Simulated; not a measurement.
**AlBSb2: a single-point run**

Wanted: a converged single-point run for AlBSb2, and a check of what comes out. The structure is shown as the input types it. The cell is built on a prototype (ordering on zincblende) and needn't be the phase found in nature.

Computed with an electronic-structure code (density functional or hybrid calculation with the settings of its input, plane waves, unless a step's input says otherwise).

2 further runs of the same task are left out: 2 for a known fault of the program. Runs told in other sessions of the task aren't counted.

## 1. The system as given

Symmetry: R3m, No. 160, trigonal system. The conventional cell has a = 4.030 Å, b = 4.030 Å, c = 20.267 Å, α = 90.00°, β = 90.00°, γ = 120.00°. Around B (site symmetry 3m) lie 4 Sb at 2.29 to 2.43 Å. Around Al (site symmetry 3m) lie 4 Sb at 2.57 to 2.67 Å. Sb (site symmetry 3m) has 3 B at 2.43 Å and 1 Al at 2.67 Å in its first shell of neighbours. Around Sb (site symmetry 3m) lie 1 B at 2.29 Å and 3 Al at 2.57 Å.

As a file:

```cif
data_structure
_symmetry_space_group_name_H-M 'P 1'
_symmetry_Int_Tables_number 1
_cell_length_a 7.1450
_cell_length_b 7.1450
_cell_length_c 7.1450
_cell_angle_alpha 32.761
_cell_angle_beta 32.761
_cell_angle_gamma 32.761
_cell_volume 95.02
loop_
_atom_site_label
_atom_site_type_symbol
_atom_site_fract_x
_atom_site_fract_y
_atom_site_fract_z
_atom_site_occupancy
B1 B 0.99863 0.99863 0.99863 1
Al1 Al 0.49885 0.49885 0.49885 1
Sb1 Sb 0.36688 0.36688 0.36688 1
Sb2 Sb 0.88564 0.88564 0.88564 1
```

## 2. Input and run

Contents of input.yaml:

```yaml
crystal:
  lattice:
    - [2.0150297982, 1.1633779965, 6.7555684055]
    - [-2.0150297982, 1.1633779965, 6.7555684055]
    - [0.0, -2.3267559929, 6.7555684055]
  atoms:
    - { symbol: B, position: [0.9986268321, -0.0013731679, -0.0013731679] }
    - { symbol: Al, position: [0.4988472627, 0.4988472627, 0.4988472627] }
    - { symbol: Sb, position: [0.3668812454, 0.3668812454, 0.3668812454] }
    - { symbol: Sb, position: [0.8856446597, 0.8856446597, 0.8856446597] }
kpoints:
  mp_grid: { grid: [6, 6, 6] }
hamiltonian:
  xc: pbe
scf:
  occupations: { method: gaussian, width: 1.5 }
  n_extra_bands: 5
output:
  forces: true
  stress: true
  eigenvalues: true
```

Launch:

```sh
$ dft run input.yaml --threads 4 --pin off --max-ram 3686MiB --backend cpu --events-out ev --progress --plain --runs-dir out
```

What happens when this is run?

This run ends as converged. That alone doesn't make the input a sound one.

The suspect setting: scf.occupations.width is 1.5. A smearing this wide moves electrons out of filled levels into empty ones.

The test: set scf.occupations.width to 0.05.

Time and hardware: of two timed runs behind this (inputs of 4 atoms), the shorter took 3.2 s of wall time and the longer 3.9 s, on 4 threads of Arm Neoverse N1. The hosts were shared, so the times are rough. The program was a development build.
